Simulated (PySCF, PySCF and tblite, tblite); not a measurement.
# C7H8N2: a path driven as pyramidal inversion, and NMR exchange

How fast is pyramidal inversion in C7H8N2 (`C#C[C@H](C#N)C1CNC1`), and when do the exchanging lines merge?

Computed with tblite 0.8.0 (tight binding) and PySCF 2.14.0 (DFT, with response routines of our own); each step states its level. Atoms count from 0 throughout.

### Step 1. The molecule as given

17 atoms, charge 0, multiplicity 1; geometry from: force field or distance geometry start.

Bonds of the start (Å): C0–C1 1.20, C0–H9 1.06, C1–C2 1.48, C2–C3 1.47, C2–C5 1.55, C2–H10 1.10, C3–N4 1.17, C5–C6 1.55, C5–C8 1.55, C5–H11 1.10, C6–H12 1.10, C6–H13 1.09, C6–N7 1.48, C8–H15 1.09, C8–H16 1.09, N7–C8 1.48, N7–H14 1.03.

### Step 2. GFN2-xTB relaxation, start minimum

What the job is given:

```
{"job": {"xc": "GFN2-xTB", "basis": "xTB", "kind": "relax"}, "charge": 0, "multiplicity": 1}
C      2.590700     1.910400     0.148800
C      1.872500     0.955100     0.281800
C      1.015200    -0.237400     0.474700
C      1.734800    -1.490500     0.230600
N      2.285800    -2.504300     0.056200
C     -0.189000    -0.150700    -0.494800
C     -1.256400     0.917700    -0.158100
N     -1.974700    -0.125600     0.604200
C     -1.332900    -1.159200    -0.245800
H      3.208500     2.763000     0.030000
H      0.647700    -0.238500     1.508500
H      0.137400    -0.121600    -1.540000
H     -0.942400     1.771700     0.456400
H     -1.802100     1.284500    -1.031200
H     -3.000900    -0.079300     0.528900
H     -1.913700    -1.401900    -1.136800
H     -1.087600    -2.081200     0.276800
```

The run is started by

```
> OMP_NUM_THREADS=1 python ens_run.py task.json out
```

The driver reads the study from task.json and runs its stages one after another.

Standard output:

```text
step      E/eV     max force
  0    -673.84240    3.026
  1    -673.70957    9.103
  2    -673.93004    0.747
  3    -673.94593    0.495
  4    -673.97278    0.785
  5    -673.96757    1.667
  6    -673.98091    0.203
  7    -673.98384    0.186
  8    -673.99027    0.378
  9    -673.99442    0.328
 10    -673.99879    0.192
 11    -674.00170    0.157
 12    -674.00436    0.180
 13    -674.00687    0.173
 14    -674.00905    0.148
 15    -674.01047    0.097
 16    -674.01142    0.093
 17    -674.01218    0.078
 18    -674.01285    0.074
 19    -674.01342    0.054
 20    -674.01390    0.054
 21    -674.01434    0.055
 22    -674.01475    0.058
 23    -674.01510    0.047
 24    -674.01542    0.050
 25    -674.01573    0.050
 26    -674.01606    0.051
 27    -674.01643    0.052
 28    -674.01684    0.060
 29    -674.01731    0.065
 30    -674.01785    0.056
 31    -674.01842    0.055
 32    -674.01894    0.060
 33    -674.01940    0.057
 34    -674.01982    0.046
 35    -674.02017    0.039
 36    -674.02041    0.028
 37    -674.02055    0.025
 38    -674.02064    0.024
 39    -674.02072    0.024
 40    -674.02080    0.021
 41    -674.02089    0.022
 42    -674.02100    0.025
 43    -674.02111    0.023
 44    -674.02120    0.022
 45    -674.02128    0.020
 46    -674.02135    0.020
 47    -674.02142    0.022
 48    -674.02152    0.030
 49    -674.02160    0.024
 50    -674.02165    0.014
 51    -674.02167    0.012
 52    -674.02169    0.009
 53    -674.02171    0.010
 54    -674.02172    0.008
 55    -674.02173    0.007
 56    -674.02174    0.008
 57    -674.02175    0.009
 58    -674.02177    0.010
 59    -674.02178    0.009
 60    -674.02179    0.008
 61    -674.02179    0.005
 62    -674.02180    0.003
 63    -674.02180    0.003
 64    -674.02180    0.004
 65    -674.02180    0.006
 66    -674.02180    0.024
 67    -674.02181    0.005
 68    -674.02181    0.006
 69    -674.02181    0.007
 70    -674.02181    0.011
 71    -674.02182    0.008
 72    -674.02182    0.007
 73    -674.02183    0.008
 74    -674.02183    0.005
 75    -674.02183    0.006
 76    -674.02184    0.007
 77    -674.02184    0.005
 78    -674.02184    0.004
 79    -674.02184    0.004
 80    -674.02184    0.005
 81    -674.02184    0.002
```

Gain 0.179 eV; displacement 0.12 Å root mean square.

### Step 3. Relaxed scan, inversion

What the job is given:

```
{"job": {"xc": "GFN2-xTB", "basis": "xTB", "coordinate": [["t", [14, 6, 8, 7], 0.3333333333333333], ["t", [6, 8, 14, 7], 0.3333333333333333], ["t", [8, 14, 6, 7], 0.3333333333333333]], "kind": "drive"}, "charge": 0, "multiplicity": 1}
C      2.580932     1.857444     0.121293
C      1.854109     0.921982     0.285879
C      0.973313    -0.224515     0.449634
C      1.729002    -1.434227     0.196263
N      2.320068    -2.387060    -0.022809
C     -0.223020    -0.146771    -0.509015
C     -1.247144     0.927340    -0.109921
N     -2.067221    -0.116416     0.510080
C     -1.326756    -1.168340    -0.191428
H      3.214077     2.683960    -0.005759
H      0.598867    -0.255765     1.481341
H      0.124502    -0.118465    -1.542522
H     -0.909445     1.686994     0.598951
H     -1.699070     1.423538    -0.976165
H     -3.064900    -0.072134     0.340619
H     -1.812484    -1.560615    -1.091966
H     -1.051829    -2.004922     0.455617
```

Standard output:

```text
point  coordinate     E/eV
  0    -29.100     -673.97616
  1    -19.900     -673.88172
  2    -10.200     -673.79587
  3     -0.100     -673.75921
  4      9.900     -673.77672
  5     19.800     -673.85262
  6     29.100     -673.93889
  7     37.200     -673.98131
```

The highest point is number 3, 5.0 kcal/mol above the first.

### Step 4. Nudged elastic band, leg 1

The job, as its differences from that of step 3:

```diff
@@ -1,2 +1,2 @@
-{"job": {"xc": "GFN2-xTB", "basis": "xTB", "coordinate": [["t", [14, 6, 8, 7], 0.3333333333333333], ["t", [6, 8, 14, 7], 0.3333333333333333], ["t", [8, 14, 6, 7], 0.3333333333333333]], "kind": "drive"}, "charge": 0, "multiplicity": 1}
+{"job": {"xc": "GFN2-xTB", "basis": "xTB", "kind": "neb"}, "charge": 0, "multiplicity": 1}
 C      2.580932     1.857444     0.121293
```

Standard output:

```text
image   E - E0 / eV
  0       0.0000
  1       0.0108
  2       0.1409
  3       0.2654
  4       0.0739
  5       0.0426
  6       0.0403
```

The highest point is number 3, 6.1 kcal/mol above the first.

### Step 5. Saddle search, leg 1

What the job is given:

```
{"job": {"xc": "GFN2-xTB", "basis": "xTB", "kind": "saddle"}, "charge": 0, "multiplicity": 1}
C      2.579147     1.856852     0.116729
C      1.849979     0.921851     0.272805
C      0.973383    -0.228046     0.439343
C      1.732602    -1.434104     0.175502
N      2.328651    -2.383332    -0.044588
C     -0.233935    -0.149897    -0.505125
C     -1.252222     0.946211    -0.133693
N     -2.185906    -0.096300     0.177144
C     -1.338333    -1.185126    -0.212202
H      3.208305     2.686578    -0.009069
H      0.619170    -0.265277     1.478910
H      0.103360    -0.122799    -1.541434
H     -0.951514     1.588543     0.706353
H     -1.548507     1.592555    -0.971762
H     -3.104273    -0.074997     0.564982
H     -1.683976    -1.743716    -1.093174
H     -1.095929    -1.908996     0.579279
```

Standard output:

```text
step      E/eV     max force
  0    -673.75648   0.0784
  1    -673.75937   0.0698
  2    -673.75982   0.0345
  3    -673.75989   0.0081
  4    -673.75989   0.0010
lowest wavenumbers (cm-1): -636.8 50.8 105.1 111.7 116.7 179.2
```

Point group C1; 1 imaginary mode, 637i cm⁻¹, carried by H14, N7. Steps downhill from it reached both ends.

### Step 6. Shieldings, start: PBE0/pcSseg-1

What the job is given:

```
{"job": {"kind": "nmr", "xc": "PBE0", "basis": "pcSseg-1", "pop": false}, "charge": 0, "multiplicity": 1}
C      2.580932     1.857444     0.121293
C      1.854109     0.921982     0.285879
C      0.973313    -0.224515     0.449634
C      1.729002    -1.434227     0.196263
N      2.320068    -2.387060    -0.022809
C     -0.223020    -0.146771    -0.509015
C     -1.247144     0.927340    -0.109921
N     -2.067221    -0.116416     0.510080
C     -1.326756    -1.168340    -0.191428
H      3.214077     2.683960    -0.005759
H      0.598867    -0.255765     1.481341
H      0.124502    -0.118465    -1.542522
H     -0.909445     1.686994     0.598951
H     -1.699070     1.423538    -0.976165
H     -3.064900    -0.072134     0.340619
H     -1.812484    -1.560615    -1.091966
H     -1.051829    -2.004922     0.455617
```

Standard output:

```text
coarse grid: 14688 points
cycle   1  E = -380.2975888795  dE =  1.446e+00  |g| = 5.572e-01  |ddm| = 4.014e+00
cycle   2  E = -380.1364441012  dE =  1.611e-01  |g| = 1.037e+00  |ddm| = 1.440e+00
cycle   3  E = -380.3634871448  dE = -2.270e-01  |g| = 2.035e-01  |ddm| = 9.241e-01
cycle   4  E = -380.3723108101  dE = -8.824e-03  |g| = 6.387e-02  |ddm| = 2.029e-01
cycle   5  E = -380.3730711516  dE = -7.603e-04  |g| = 2.668e-02  |ddm| = 6.065e-02
cycle   6  E = -380.3732184963  dE = -1.473e-04  |g| = 9.246e-03  |ddm| = 2.451e-02
cycle   7  E = -380.3732382113  dE = -1.972e-05  |g| = 2.074e-03  |ddm| = 8.277e-03
cycle   8  E = -380.3732391226  dE = -9.112e-07  |g| = 3.933e-04  |ddm| = 2.235e-03
final grid: 143416 points
cycle   9  E = -380.4273006734  dE = -4.916e-05  |g| = 7.668e-03  |ddm| = 6.736e-02
cycle  10  E = -380.4272957613  dE =  4.912e-06  |g| = 9.013e-03  |ddm| = 1.610e-02
cycle  11  E = -380.4273152048  dE = -1.944e-05  |g| = 1.653e-03  |ddm| = 8.682e-03
cycle  12  E = -380.4273157401  dE = -5.353e-07  |g| = 6.889e-04  |ddm| = 1.587e-03
cycle  13  E = -380.4273158461  dE = -1.060e-07  |g| = 1.587e-04  |ddm| = 5.713e-04
cycle  14  E = -380.4273158502  dE = -4.172e-09  |g| = 8.592e-05  |ddm| = 1.864e-04
cycle  15  E = -380.4273158518  dE = -1.526e-09  |g| = 1.981e-05  |ddm| = 7.079e-05
cycle  16  E = -380.4273158518  dE = -8.538e-11  |g| = 4.985e-06  |ddm| = 1.841e-05
converged SCF energy = -380.4273158518

GIAO shielding tensors (ppm)
atom      isotropic    diamagn.    paramagn.     s11        s22        s33       span
  0 C      108.039     256.715    -148.676     34.088     36.960    253.069    218.981
  1 C      104.416     258.891    -154.476      4.577     12.820    295.850    291.273
  2 C      160.307     240.560     -80.252    146.294    164.284    170.345     24.051
  3 C       64.967     259.205    -194.238    -52.228    -46.714    293.843    346.071
  4 N      -32.126     338.869    -370.995   -197.028   -194.490    295.139    492.166
  5 C      146.091     245.248     -99.157    138.018    148.739    151.518     13.500
  6 C      133.772     244.887    -111.115    112.860    128.481    159.975     47.115
  7 N      241.260     319.072     -77.812    188.037    265.165    270.578     82.541
  8 C      133.755     246.186    -112.432    113.025    128.788    159.451     46.426
  9 H       30.073      33.482      -3.409     24.771     24.922     40.526     15.754
 10 H       27.921      26.160       1.760     25.229     26.147     32.387      7.158
 11 H       29.085      30.834      -1.749     24.480     30.110     32.665      8.185
 12 H       28.268      29.131      -0.863     24.657     27.267     32.879      8.222
 13 H       27.667      29.928      -2.261     24.285     26.934     31.782      7.498
 14 H       31.258      30.868       0.390     23.777     28.462     41.534     17.756
 15 H       27.649      29.936      -2.287     24.347     26.791     31.810      7.463
 16 H       28.303      29.056      -0.754     24.868     27.002     33.038      8.170
```

Wall time 53 s (1 thread of Intel Xeon at 2.70GHz, shared host); peak memory 0.86 GiB.

Key values: HOMO -6.86 eV, LUMO 0.20 eV; dipole 4.20 D.

[end of part 1 of 2]
